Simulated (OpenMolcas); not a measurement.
**triplet CH2BF3O at 6 levels**

We compute a comparison of 6 runs (UB3LYP/6-31G*, U-revPBE/def2-SVP, UB3LYP/def2-SVP, UBHLYP/def2-SVP, UM06-L/def2-SVP) of triplet CH2BF3O. 

Program for the calculation: OpenMolcas 26.06.

1 further run of the same task is left out (set aside as unsound or not needed).

## (1) Starting point

The species is CH2BF3O (8 atoms), meant as a triplet with charge 0. SMILES of the parent species: `OC(F)B(F)F`. The shape is that of a PBE0-D4/def2-TZVP optimisation. This is one conformer, not always the lowest. That shape belongs to the parent species and isn't relaxed for this state.

Bond lengths: O1–C2 1.380 Å, C2–F3 1.386 Å, C2–B4 1.595 Å, B4–F5 1.314 Å, B4–F6 1.309 Å, O1–H7 0.962 Å, C2–H8 1.100 Å. Angles: O1–C2–F3 110.6°, O1–C2–B4 107.3°, F3–C2–B4 110.4°, C2–B4–F5 119.4°, C2–B4–F6 122.0°, F5–B4–F6 118.6°, O1–C2–H8 111.6°, F3–C2–H8 105.5°, B4–C2–H8 111.5°, C2–O1–H7 109.7°.

## (2) The energy at UB3LYP/6-31G(d) (spherical functions) (run 1)

File struct.xyz:

```xyz
8

O     -0.197300    -1.323900     0.466200
C      0.446500    -0.164100     0.086400
F      1.166700     0.362800     1.146700
B     -0.673500     0.866000    -0.392200
F     -1.258000     0.689100    -1.556000
F     -1.023000     1.898300     0.333000
H      0.445400    -2.033100     0.566400
H      1.185400    -0.352200    -0.706200
```

File job.input:

```
>>> EXPORT MOLCAS_PRINT=2

&GATEWAY
 BasLib=$CurrDir
 Coord=struct.xyz
 Basis=6-31Gs
 Group=NoSym

&SEWARD
 GridInput
 Grid=UltraFine
 End of Grid

&SCF
 UHF
 Spin=3
 KSDFT=B3LYP
 Thresholds=1e-10 1e-07 1e-07 1e-05
 PrOrbitals=1 1
```

The basis set 6-31G* is read from a file made from the Basis Set Exchange's data (not shown).

The run is started by

```
$ export MOLCAS_MEM=1860
$ pymolcas job.input > job.log
```

What it wrote:

```text
--- Start Module: gateway ---
[...]
--- Stop Module: gateway /rc=_RC_ALL_IS_WELL_ ---
--- Start Module: seward ---
[...]
      Basis functions           88
--- Stop Module: seward /rc=_RC_ALL_IS_WELL_ ---
[...]
--- Start Module: scf ---
[...]
       Convergence after  27 Iterations
[...]
::    Total KS-DFT energy                            -438.7544477671
[...]
      Total spin, S                                     1.0009457922
[...]
      Total electronic charge=   48.000000
      Total            charge=   -0.000000
[...]
      Dipole Moment (debye):
      Origin of the operator (angstrom)=   -0.2524    0.4085    0.0264
                   X=  2.9571E+00               Y= -2.3834E+00               Z= -8.0283E-02           Total=  3.7989E+00
      Quadrupole Moment (debye*angstrom):
[...]
--- Stop Module: scf /rc=_RC_ALL_IS_WELL_ ---
[...]
```

Wall time 93 s (1 thread of AMD EPYC 7R43 (Zen 3), shared host); peak memory 0.48 GiB.

## (3) A single-point energy at U-revPBE/def2-SVP (run 2)

File mol.xyz:

```xyz
8

O     -0.197300    -1.323900     0.466200
C      0.446500    -0.164100     0.086400
F      1.166700     0.362800     1.146700
B     -0.673500     0.866000    -0.392200
F     -1.258000     0.689100    -1.556000
F     -1.023000     1.898300     0.333000
H      0.445400    -2.033100     0.566400
H      1.185400    -0.352200    -0.706200
```

File job.input:

```
* CH2BF3O Kohn-Sham DFT

&GATEWAY
  BASLIB = $CurrDir
  COORD = mol.xyz
  BASIS = def2-SVP
  GROUP = NoSym

&SEWARD
  GRIDINPUT
  Grid=UltraFine
  End of Grid

&SCF
  UHF
  SPIN = 3
  KSDFT = revPBE
  THRESHOLDS = 1e-10 1e-07 1e-07 1e-05
  PRORBITALS = 1 1
```

The basis set def2-SVP is read from a file made from the Basis Set Exchange's data (not shown).

The run is started by

```
$ export MOLCAS_MEM=1860
$ pymolcas job.input > job.log
```

What it wrote:

```text
--- Start Module: gateway ---
[...]
--- Stop Module: gateway /rc=_RC_ALL_IS_WELL_ ---
--- Start Module: seward ---
[...]
      Basis functions           94
--- Stop Module: seward /rc=_RC_ALL_IS_WELL_ ---
[...]
--- Start Module: scf ---
[...]
       Convergence after  35 Iterations
[...]
::    Total KS-DFT energy                            -438.3152939106
[...]
      Total spin, S                                     1.0008638499
[...]
      Total electronic charge=   48.000000
      Total            charge=   -0.000000
[...]
      Dipole Moment (debye):
      Origin of the operator (angstrom)=   -0.2524    0.4085    0.0264
                   X=  2.5177E+00               Y= -1.9520E+00               Z= -7.2795E-02           Total=  3.1867E+00
      Quadrupole Moment (debye*angstrom):
[...]
--- Stop Module: scf /rc=_RC_ALL_IS_WELL_ ---
[...]
```

Wall time 1.8 min (1 thread of AMD EPYC 7R43 (Zen 3), shared host); peak memory 0.52 GiB.

Runs 3 to 5 aren't shown in full; the table further down has their settings and results.

## (4) The energy at UM06-L/def2-SVP (run 6)

File run.input:

```
&GATEWAY
BasLib = $CurrDir
Coord
8
bohr
O     -0.37284296    -2.50180842     0.88099032
C      0.84376271    -0.31010406     0.16327234
F      2.20474347     0.68559264     2.16694895
B     -1.27273054     1.63650282    -0.74115059
F     -2.37727546     1.30221027    -2.94041385
F     -1.93318983     3.58726710     0.62927880
H      0.84168402    -3.84200218     1.07034088
H      2.24008135    -0.66556154    -1.33452459
Basis = def2-SVP
Group = NoSym
&SEWARD
GridInput
Grid=UltraFine
End of Grid
&SCF
UHF
Spin = 3
KSDFT = M06L
Thresholds = 1e-10 1e-07 1e-07 1e-05
PrOrbitals = 1
```

The basis set def2-SVP is read from a file made from the Basis Set Exchange's data (not shown).

The run is started by

```
$ export MOLCAS_MEM=1860
$ pymolcas run.input > run.log
```

What it wrote:

```text
--- Start Module: gateway ---
[...]
--- Stop Module: gateway /rc=_RC_ALL_IS_WELL_ ---
--- Start Module: seward ---
[...]
      Basis functions           94
--- Stop Module: seward /rc=_RC_ALL_IS_WELL_ ---
[...]
--- Start Module: scf ---
[...]
       Convergence after  30 Iterations
[...]
::    Total KS-DFT energy                            -438.3843532521
[...]
      Total spin, S                                     1.0014782631
[...]
      Total electronic charge=   48.000000
      Total            charge=   -0.000000
[...]
      Dipole Moment (debye):
      Origin of the operator (angstrom)=   -0.2524    0.4085    0.0264
                   X=  2.8970E+00               Y= -2.6780E+00               Z= -1.9925E-02           Total=  3.9452E+00
      Quadrupole Moment (debye*angstrom):
[...]
--- Stop Module: scf /rc=_RC_ALL_IS_WELL_ ---
[...]
```

It took 2.2 min on 1 thread of AMD EPYC 7R43 (Zen 3), shared host; peak memory 0.52 GiB.

## (5) The series

| run | level | Cartesian functions | energy (Eh) | dipole moment (D) | HOMO energy (eV) | ⟨S²⟩ | wall time |
| --- | --- | --- | --- | --- | --- | --- | --- |
| 1 | UB3LYP/6-31G* (spherical functions) | no | -438.754448 | 3.80 | -2.21 | 2.003 | 93 s |
| 2 | U-revPBE/def2-SVP | no | -438.315294 | 3.19 | -1.71 | 2.003 | 1.8 min |
| 3 | UB3LYP/6-31G* (Cartesian functions) | yes | -438.760549 | 3.76 | -2.23 | 2.003 | 98 s |
| 4 | UB3LYP/def2-SVP | no | -438.444039 | 3.78 | -2.54 | 2.003 | 95 s |
| 5 | UBHLYP/def2-SVP | no | -438.237091 | 4.66 | -3.73 | 2.006 | 88 s |
| 6 | UM06-L/def2-SVP | no | -438.384353 | 3.95 | -1.60 | 2.004 | 2.2 min |

## (6) Outcome

| quantity | value |
| --- | --- |
| run 6: total energy | -438.38435 Eh |
| run 6: dipole moment | 3.95 D |
| run 6: HOMO energy (highest over α and β) | -1.60 eV |
| run 6: ⟨S²⟩ | 2.004 |

The dipole moment (its size) runs from 3.19 D (U-revPBE/def2-SVP) to 4.66 D (UBHLYP/def2-SVP). Totals of different functionals can't be ranked against each other. All runs together took 10 min, the longest 2.2 min.
